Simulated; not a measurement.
# ThTe (WC type): from the first guess to the electronic structure, part 3 of 4

Task: find the zero-pressure cell of ThTe (WC type) and describe its electrons. The start comes from a prototype table, not from a measured structure.

DFT LDA, scalar-relativistic, plane waves, PAW.

## 7. Next volume: 31.275 Å³/atom, shape and atoms relaxed (LDA, 6×6×4 mesh)

The input, input.yaml:

```yaml
crystal:
  lattice:
    - [4.0798649065, -1.0e-10, 0.0]
    - [-2.0399324532, 3.5332666531, 0.0]
    - [0.0, 0.0, 4.3391265676]
  atoms:
    - { symbol: Th, position: [0.0, 0.0, 0.0] }
    - { symbol: Te, position: [0.6666666667, 0.3333333333, 0.5] }
basis:
  ecutwfc: 420
  ecutrho_ratio: 4
kpoints:
  mp_grid: { grid: [6, 6, 4] }
hamiltonian:
  xc: lda
scf:
  occupations: { method: gaussian, width: 0.05 }
output:
  forces: true
  stress: true
  eigenvalues: true
relax:
  f_tol: 0.04
  max_steps: 40
  cell: { stress_tol: 0.4, fix: [volume] }
```

Run with:

```console
$ dft run input.yaml --threads 4 --pin off --max-ram 4096MiB --backend cpu --events-out ev --progress --plain --runs-dir out
```

Standard output:

```text
Warning: RAYON_NUM_THREADS=4 ignored (pool sized by the plan → 4); use --threads N
Engine: dft, aarch64-unknown-linux-gnu
Pseudopotentials: kind: paw
Pseudopotential: Th, paw, valence charge 12, recommended cutoff 420 eV (normal), Th.paw
Pseudopotential: Te, paw, valence charge 16, recommended cutoff 420 eV (normal), Te.paw
Functional definition: SPW92
  exchange = slater_x
  correlation = pw_c
Crystal: 2 atoms, lattice volume = 62.550 Å³
Basis set: ecut = 420 eV, 1203 PW (Γ)
Bands: 18, of which v1, the nominal top of the filled ones, is band 14 counted from 1 (13 counted from 0)
Symmetry: 12 space group operations
Space group: P-6m2 (ITA 187), of the structure as read, at distance tolerance 4.0e-5 Å
k-points: 21 of 144 (time reversal used)
Non-local potential: Th, projectors of the file, l = 0: 3, l = 1: 2, l = 2: 2, l = 3: 3
Non-local potential: Te, projectors of the file, l = 0: 2, l = 1: 2, l = 2: 2, l = 3: 2
PAW form: soft (Blöchl's): semilocal exchange-correlation on the pseudo side does not see the compensation charge
PAW frozen core: Th, regenerated for the run's functional, and the local potential with it (the file was generated under x = pbe(κ = 0.804, μ = 0.2195149727645171), c = pbe(β = 0.06672455060314922))
PAW frozen core: Te, regenerated for the run's functional, and the local potential with it (the file was generated under x = pbe(κ = 0.804, μ = 0.2195149727645171), c = pbe(β = 0.06672455060314922))
PAW one-centre angular grid: Th, 590 points (default); XC on 64 Gauss nodes
PAW one-centre angular grid: Te, 590 points (default); XC on 64 Gauss nodes
Initial density: superposition of atomic densities (neutral atoms: chi_scale 0, normalization atom), corrected by the library's trained network
Initial wavefunctions: pseudopotential atomic-orbital guess
Functional: x = slater, c = lda
SCF iter   1: F=—  HF=-19701.693508 eV  |F-HF|=—  |Δ(HF+E_count)|=         —  Δρ=7.13e-3  dr2=1.80e-2  ethr=1.77e-3  ⟨swp⟩=5.8  Hψ=1843  notcnv=0
preconditioner: auto → Kerker (q_TF=auto, 2.386 Å⁻¹)  [metal: Δε(μ)=0.045 eV  Ē_g=5.833 eV  σ=0.050 eV  W_gap=0.43  n_scr=20 (ndim 8)  ℏωp=14.8 eV  f_vac=0.000  D(μ)=1.06/eV (n_scr^D=2)]
SCF iter   2: F=—  HF=-19701.690497 eV  |F-HF|=—  |Δ(HF+E_count)|=   3.01e-3  Δρ=4.10e-3  dr2=6.19e-3  ethr=6.41e-5  ⟨swp⟩=1.8  Hψ=596  notcnv=0
SCF iter   3: F=—  HF=-19701.689452 eV  |F-HF|=—  |Δ(HF+E_count)|=   1.05e-3  Δρ=5.07e-4  dr2=1.58e-4  ethr=2.21e-5  ⟨swp⟩=2.3  Hψ=555  notcnv=0
SCF iter   4: F=—  HF=-19701.689399 eV  |F-HF|=—  |Δ(HF+E_count)|=   5.27e-5  Δρ=1.45e-4  dr2=3.32e-5  ethr=5.64e-7  ⟨swp⟩=2.0  Hψ=637  notcnv=0
SCF iter   5: F=—  HF=-19701.689387 eV  |F-HF|=—  |Δ(HF+E_count)|=   1.27e-5  Δρ=6.56e-5  dr2=4.66e-6  ethr=1.19e-7  ⟨swp⟩=2.0  Hψ=459  notcnv=0
SCF iter   6: F=—  HF=-19701.689385 eV  |F-HF|=—  |Δ(HF+E_count)|=   1.26e-6  Δρ=1.86e-5  dr2=3.27e-7  ethr=1.66e-8  ⟨swp⟩=2.0  Hψ=487  notcnv=0
SCF iter   7: F=-19701.689385 eV  HF=-19701.689385 eV  |F-HF|=1.62e-9  |Δ(HF+E_count)|=   2.88e-8  Δρ=3.48e-6  dr2=9.43e-9  ethr=3.57e-10  ⟨swp⟩=7.2  Hψ=1839  notcnv=0
SCF 1 converged in 7 iterations: F = -19701.689385 eV  dr2 = 9.43e-9
relax step   1: F+E_penalty+E_count = -19701.68938523 eV  Δ(F+E_penalty+E_count) = +0.000e0 eV  max|allowed force component| = 1.619e-17 eV/Å  Δτ_max = 0.0000 Å  P = -3.311 GPa  Ω = 62.550 Å³  fix = [volume]  reactions: volume -3.311 GPa  (7 SCF iters, dr2 threshold 1.00e-7 eV, accepted)
[... 11 lines left out ...]
relax step   2: F+E_penalty+E_count = -19701.69528537 eV  Δ(F+E_penalty+E_count) = -5.900e-3 eV  max|allowed force component| = 3.238e-17 eV/Å  Δτ_max = 0.0000 Å  P = -3.662 GPa  Ω = 62.550 Å³  energy of the carried Pulay correction = -1.201e-5 eV  fix = [volume]  reactions: volume -3.662 GPa  (5 SCF iters, dr2 threshold 2.00e-7 eV, accepted)
[... 9 lines left out ...]
relax step   3: F+E_penalty+E_count = -19701.69583869 eV  Δ(F+E_penalty+E_count) = -5.533e-4 eV  max|allowed force component| = 5.782e-17 eV/Å  Δτ_max = 0.0000 Å  P = -3.944 GPa  Ω = 62.550 Å³  energy of the carried Pulay correction = -2.310e-5 eV  fix = [volume]  reactions: volume -3.944 GPa  (5 SCF iters, dr2 threshold 2.00e-7 eV, accepted)
[... 8 lines left out ...]
relax step   4: F+E_penalty+E_count = -19701.69589003 eV  Δ(F+E_penalty+E_count) = -5.134e-5 eV  max|allowed force component| = 5.782e-17 eV/Å  Δτ_max = 0.0000 Å  P = -3.944 GPa  Ω = 62.550 Å³  fix = [volume]  reactions: volume -3.944 GPa  stress off target by 2.86e-1 GPa on what of the cell is left free  SCF on the basis re-selected at this cell (its energy is not comparable with the rows above)  (4 SCF iters)
basis re-selected at this cell: Δ(F+E_penalty+E_count) = -5.134e-5 eV, ΔP = +0.000 GPa vs the last step (what re-selecting the basis moved, of the pressure what is left beyond the Pulay correction that the steps carried, after the strain that the cell walked since its last selection, with what the two solves' SCF thresholds leave and, on support functions, any second-order correction that the steps lacked; it is no measure of the basis error at this ecutwfc). The dense FFT grid was sized anew with the basis: this SCF ran on 27×27×30 points, the steps before it on 30×30×30, so part of this shift can come from that change (see relax.cell in the input reference). This SCF's stress stands 2.86e-1 GPa from its target on what of the cell is left free (relax.cell.stress_tol is 4.00e-1 GPa) and its largest allowed force component is 5.78e-17 eV/Å (relax.f_tol is 4.00e-2 eV/Å): within both
SCF converged after 4 iterations
Free energy (F): -19701.695890 eV
Harris-Foulkes:  -19701.695890 eV  (|F-HF|=3.64e-12)
Internal energy: -19701.695166 eV  (E = F + TS)
E sigma→0 (E₀):  -19701.695528 eV
Entropy (-TS):   -0.000724 eV (-0.362 meV/atom)
Fermi energy:    13.538412 eV
--- Per-component energies (eV) ---
  E_band       = -235.318621
  E_kinetic    = 406.974076
  E_local      = -1558.775210  (includes V_loc(G=0)·N_el)
  E_nonlocal   = -143.822495
  E_hartree    = 888.584750
  E_xc         = -510.745166
  E_vxc        = -284.627542  (∫ρ·V_xc dr)
  E_paw        = -16200.458071  (= ΣΔE_a)
  E_vpaw       = -432.236607  (= ΣTr[D̂ρ^β])
  E_aug_tail   = -0.000209  (compensation charges beyond the density's cutoff)
  E_ewald      = -2584.372381
  E_core_change = 0.919540  (= ΣΔE_core)
  E_smearing   = -0.000724  (= −TS)
  E_closure    = -0.000000  (closes the sum)
  Σ components = -19701.695890   (vs F -19701.695890, Δ=0.00e0)
--- Forces (eV/Å), atoms counted from 1 ---
  atom   1  Th    -0.00000000    -0.00000000     0.00000000
  atom   2  Te    -0.00000000    -0.00000000     0.00000000
  max |Σ_I F_I| component: 1.43e-16 eV/Å
--- Stress (GPa, compression-positive) ---
       -3.800374      -0.000000       0.000000
       -0.000000      -3.800374       0.000000
        0.000000       0.000000      -4.230027
  P = ⅓ Tr σ = -3.9436 GPa (-39.436 kbar)
--- Band table (eV; the first three rows and the last of 21) ---
  k-point 0: bands = ["-27.0083", "-23.8755", "-23.8755", "-23.8671", "-23.8477", "-23.8477", "-4.9296", "-4.4312", "-4.4312", "0.6055", "10.7212", "11.1263", "11.1363", "11.1363", "13.6231", "14.5168", "14.5168", "14.5503"]
  k-point 1: bands = ["-27.0055", "-23.8758", "-23.8758", "-23.8668", "-23.8477", "-23.8477", "-5.1646", "-4.4191", "-4.4191", "1.2319", "8.6359", "11.1769", "11.1769", "12.6743", "13.8143", "14.1236", "14.1236", "14.6673"]
  k-point 2: bands = ["-27.0027", "-23.8760", "-23.8760", "-23.8665", "-23.8476", "-23.8476", "-5.3724", "-4.4070", "-4.4070", "1.9438", "7.3756", "11.1989", "11.1989", "13.7964", "13.9003", "13.9003", "14.1601", "14.6897"]
  k-point 20: bands = ["-26.9676", "-23.8773", "-23.8727", "-23.8642", "-23.8456", "-23.8450", "-4.9928", "-4.9521", "-4.8585", "1.5712", "8.2945", "9.6231", "10.4377", "13.6990", "14.0853", "14.6168", "14.7011", "14.7817"]
--- Relaxed structure (3 steps of the walk, 3 accepted, 1 SCFs on fresh bases) ---
  F+E_penalty+E_count = -19701.69589003 eV   max|allowed force component| = 5.782e-17 eV/Å   (the final SCF, on the basis selected at the relaxed cell)
  cell:  # Å, volume = 62.5496 Å³
    - [4.020590444039085, -7.77217358657305e-11, 0.0]
    - [-2.010295221952234, 3.481933462789665, 0.0]
    - [0.0, 0.0, 4.4680107743148145]
  atoms:
    - { symbol: Th, position: [-3.700743415524894e-17, -1.0174916252347961e-33, 0.0] }
    - { symbol: Te, position: [0.6666666666666667, 0.33333333333333337, 0.5000000000000001] }
```

Run time: 6.5 s. Hardware: 4 threads of Arm Neoverse N1, shared host; peak memory 0.45 GiB.

Step by step:

```csv
step,energy from step 1 (meV/atom),largest force component (eV/Å),pressure (GPa),volume (Å³/atom)
1,0.0,0.000,-3.31,31.275
2,-3.0,0.000,-3.66,31.275
3,-3.2,0.000,-3.94,31.275
4,-3.3,0.000,-3.94,31.275
```

Step 1 is the start. Step 4 repeats the geometry before it on a plane-wave basis chosen anew for the final cell, which leaves the energy as it was. The run keeps the 12 symmetry operations that it found, so it can't reach a distortion that breaks them.

Read off: volume 31.275 Å³/atom, pressure -3.94 GPa, a metal on this mesh.

## 8. Volume 29.711 Å³/atom, shape and atoms relaxed (LDA, 6×6×4 mesh)

input.yaml, as its differences from that of step 7:

```diff
@@ -2,5 +2,5 @@
   lattice:
-    - [4.0798649065, -1.0e-10, 0.0]
-    - [-2.0399324532, 3.5332666531, 0.0]
-    - [0.0, 0.0, 4.3391265676]
+    - [3.952431676, -1.0e-10, 0.0]
+    - [-1.9762158379, 3.4229062382, 0.0]
+    - [0.0, 0.0, 4.3922671456]
   atoms:
```

Run with:

```console
$ dft run input.yaml --threads 4 --pin off --max-ram 4096MiB --backend cpu --events-out ev --progress --plain --runs-dir out
```

Standard output, cut to the lines that bear on the results:

```text
Warning: RAYON_NUM_THREADS=4 ignored (pool sized by the plan → 4); use --threads N
[...]
[... 4 set-up lines as earlier in the session ...]
[...]
Crystal: 2 atoms, lattice volume = 59.422 Å³
Basis set: ecut = 420 eV, 1155 PW (Γ)
[...]
  cell:  # Å, volume = 59.4221 Å³
    - [3.9365230026299365, -1.0730122616555908e-10, -8.056878420793373e-30]
    - [-1.9682615012220428, 3.409128922912972, 2.559631870145116e-19]
    - [-5.78071987218613e-34, 3.2845150248660326e-19, 4.427839825648426]
  atoms:
    - { symbol: Th, position: [-3.7007434155248955e-17, -3.000849469748185e-33, -3.800177060741131e-34] }
    - { symbol: Te, position: [0.6666666666666666, 0.33333333333333337, 0.5000000000000001] }
```

Run time: 4.6 s. Hardware: 4 threads of Arm Neoverse N1, shared host; peak memory 0.45 GiB.

How the relaxation went:

```csv
step,energy from step 1 (meV/atom),largest force component (eV/Å),pressure (GPa),volume (Å³/atom)
1,0.0,0.000,0.21,29.711
2,-0.6,0.000,0.01,29.711
3,-0.6,0.000,0.01,29.711
```

Step 1 is the start. Step 3 repeats the geometry before it on a plane-wave basis chosen anew for the final cell, which leaves the energy as it was. The run keeps the 12 symmetry operations that it found, so it can't reach a distortion that breaks them.

In short: volume 29.711 Å³/atom, pressure 0.01 GPa, a metal on this mesh.

## 9. The same volume on a finer mesh, shape and atoms relaxed

The input, input.yaml:

```yaml
crystal:
  lattice:
    - [3.9365230026, -1.0e-10, 0.0]
    - [-1.9682615012, 3.4091289229, 0.0]
    - [0.0, 0.0, 4.4278398256]
  atoms:
    - { symbol: Th, position: [0.0, 0.0, 0.0] }
    - { symbol: Te, position: [0.6666666667, 0.3333333333, 0.5] }
basis:
  ecutwfc: 420
  ecutrho_ratio: 4
kpoints:
  mp_grid: { grid: [10, 10, 8] }
hamiltonian:
  xc: lda
scf:
  occupations: { method: gaussian, width: 0.05 }
output:
  forces: true
  stress: true
  eigenvalues: true
relax:
  f_tol: 0.01
  max_steps: 40
  cell: { stress_tol: 0.1, fix: [volume] }
```

Run with:

```console
$ dft run input.yaml --threads 4 --pin off --max-ram 4096MiB --backend cpu --events-out ev --progress --plain --runs-dir out
```

Standard output, cut to the lines that bear on the results:

```text
Warning: RAYON_NUM_THREADS=4 ignored (pool sized by the plan → 4); use --threads N
[...]
[... 4 set-up lines as earlier in the session ...]
[...]
Crystal: 2 atoms, lattice volume = 59.422 Å³
Basis set: ecut = 420 eV, 1167 PW (Γ)
[...]
  F+E_penalty+E_count = -19701.71925858 eV   max|allowed force component| = 4.163e-17 eV/Å   (the final SCF, on the basis selected at the relaxed cell)
  cell:  # Å, volume = 59.4221 Å³
    - [3.9365230026095865, -1.0773498855261854e-10, 0.0]
    - [-1.968261501211492, 3.4091289228955652, 0.0]
    - [0.0, 0.0, 4.4278398256]
  atoms:
    - { symbol: Th, position: [-3.7007434155248937e-17, 1.793662034335766e-43, 0.0] }
    - { symbol: Te, position: [0.6666666666666665, 0.33333333333333326, 0.49999999999999994] }
```

Run time: 8.7 s. Hardware: 4 threads of Arm Neoverse N1, shared host; peak memory 0.51 GiB.

Relaxation path:

```csv
step,energy from step 1 (meV/atom),largest force component (eV/Å),pressure (GPa),volume (Å³/atom)
1,0.0,0.000,0.06,29.711
2,0.0,0.000,0.06,29.711
```

Step 1 is the start. Step 2 repeats the geometry before it on a plane-wave basis chosen anew for the final cell, which leaves the energy as it was.

Read off: volume 29.711 Å³/atom, pressure 0.06 GPa, a metal on this mesh.

## 10. Volume 29.830 Å³/atom, shape and atoms relaxed

input.yaml, as its differences from that of step 9:

```diff
@@ -2,5 +2,5 @@
   lattice:
-    - [3.9365230026, -1.0e-10, 0.0]
-    - [-1.9682615012, 3.4091289229, 0.0]
-    - [0.0, 0.0, 4.4278398256]
+    - [3.9417647172, -1.0e-10, 0.0]
+    - [-1.9708823585, 3.4136683809, 0.0]
+    - [0.0, 0.0, 4.4337357578]
   atoms:
```

Run with:

```console
$ dft run input.yaml --threads 4 --pin off --max-ram 4096MiB --backend cpu --events-out ev --progress --plain --runs-dir out
```

Standard output, cut to the lines that bear on the results:

```text
Warning: RAYON_NUM_THREADS=4 ignored (pool sized by the plan → 4); use --threads N
[...]
[... 4 set-up lines as earlier in the session ...]
[...]
Crystal: 2 atoms, lattice volume = 59.660 Å³
Basis set: ecut = 420 eV, 1167 PW (Γ)
[...]
  cell:  # Å, volume = 59.6598 Å³
    - [3.94561435476279, -1.0784019643663305e-10, -7.116312689291387e-20]
    - [-1.972807177288003, 3.417002264815043, 3.558156344477116e-20]
    - [-8.004498567978145e-20, -1.7482612616082727e-33, 4.4250882075822515]
  atoms:
    - { symbol: Th, position: [-3.700743415524895e-17, -1.2035880728222716e-33, -6.51571287598409e-35] }
    - { symbol: Te, position: [0.6666666666666666, 0.3333333333333333, 0.5] }
```

Run time: 12 s. Hardware: 4 threads of Arm Neoverse N1, shared host; peak memory 0.52 GiB.

How the relaxation went:

```csv
step,energy from step 1 (meV/atom),largest force component (eV/Å),pressure (GPa),volume (Å³/atom)
1,0.0,0.000,-0.29,29.830
2,0.0,0.000,-0.24,29.830
3,0.0,0.000,-0.24,29.830
```

Step 1 is the start. Step 3 repeats the geometry before it on a plane-wave basis chosen anew for the final cell, which leaves the energy as it was.

Read off: volume 29.830 Å³/atom, pressure -0.24 GPa, a metal on this mesh.

## 11. Next volume: 29.736 Å³/atom, shape and atoms relaxed

input.yaml, as its differences from that of step 10:

```diff
@@ -2,5 +2,5 @@
   lattice:
-    - [3.9417647172, -1.0e-10, 0.0]
-    - [-1.9708823585, 3.4136683809, 0.0]
-    - [0.0, 0.0, 4.4337357578]
+    - [3.9414676478, -1.0e-10, 0.0]
+    - [-1.9707338238, 3.4134111113, 0.0]
+    - [0.0, 0.0, 4.4204375899]
   atoms:
```

Run with:

```console
$ dft run input.yaml --threads 4 --pin off --max-ram 4096MiB --backend cpu --events-out ev --progress --plain --runs-dir out
```

Standard output, cut to the lines that bear on the results:

```text
Warning: RAYON_NUM_THREADS=4 ignored (pool sized by the plan → 4); use --threads N
[...]
[... 4 set-up lines as earlier in the session ...]
[...]
Crystal: 2 atoms, lattice volume = 59.472 Å³
Basis set: ecut = 420 eV, 1167 PW (Γ)
[...]
  F+E_penalty+E_count = -19701.71928397 eV   max|allowed force component| = 2.313e-17 eV/Å   (the final SCF, on the basis selected at the relaxed cell)
  cell:  # Å, volume = 59.4719 Å³
    - [3.9414676478350468, -1.0773504246204365e-10, 0.0]
    - [-1.9707338238242222, 3.4134111112735157, 0.0]
    - [0.0, 0.0, 4.4204375899]
  atoms:
    - { symbol: Th, position: [-3.700743415524895e-17, -1.793662034335766e-43, 0.0] }
    - { symbol: Te, position: [0.6666666666666667, 0.3333333333333333, 0.5000000000000001] }
```

It took 8.9 s on 4 threads of Arm Neoverse N1, shared host; peak memory 0.51 GiB.

How the relaxation went:

```csv
step,energy from step 1 (meV/atom),largest force component (eV/Å),pressure (GPa),volume (Å³/atom)
1,0.0,0.000,0.04,29.736
2,0.0,0.000,0.04,29.736
```

Step 1 is the start. Step 2 repeats the geometry before it on a plane-wave basis chosen anew for the final cell, which leaves the energy as it was.

In short: volume 29.736 Å³/atom, pressure 0.04 GPa, a metal on this mesh.

## 12. The volume search in one table

```csv
step,level,mesh,relaxed,volume (Å³/atom),pressure (GPa)
2,LDA,6×6×4,nothing,38.397,-12.23
3,LDA,6×6×4,"shape, atoms",38.397,-12.38
4,LDA,6×6×4,"shape, atoms",36.477,-11.05
5,LDA,6×6×4,"shape, atoms",34.654,-9.18
6,LDA,6×6×4,"shape, atoms",32.921,-6.71
7,LDA,6×6×4,"shape, atoms",31.275,-3.94
8,LDA,6×6×4,"shape, atoms",29.711,0.01
9,LDA,10×10×8,"shape, atoms",29.711,0.06
10,LDA,10×10×8,"shape, atoms",29.830,-0.24
11,LDA,10×10×8,"shape, atoms",29.736,0.04
```

The cell before and after:

| cell as typed | before | after | change |
| --- | --- | --- | --- |
| a (Å) | 4.496 | 3.941 | -12.3 % |
| b (Å) | 4.496 | 3.941 | -12.3 % |
| c (Å) | 4.388 | 4.420 | +0.8 % |
| volume (Å³/atom) | 38.397 | 29.736 | -22.6 % |
| shortest distance (Å) | 3.398 | 3.172 | -6.7 % |
| space group | P-6m2 | P-6m2 | same |

(Continued in part 4 of 4.)
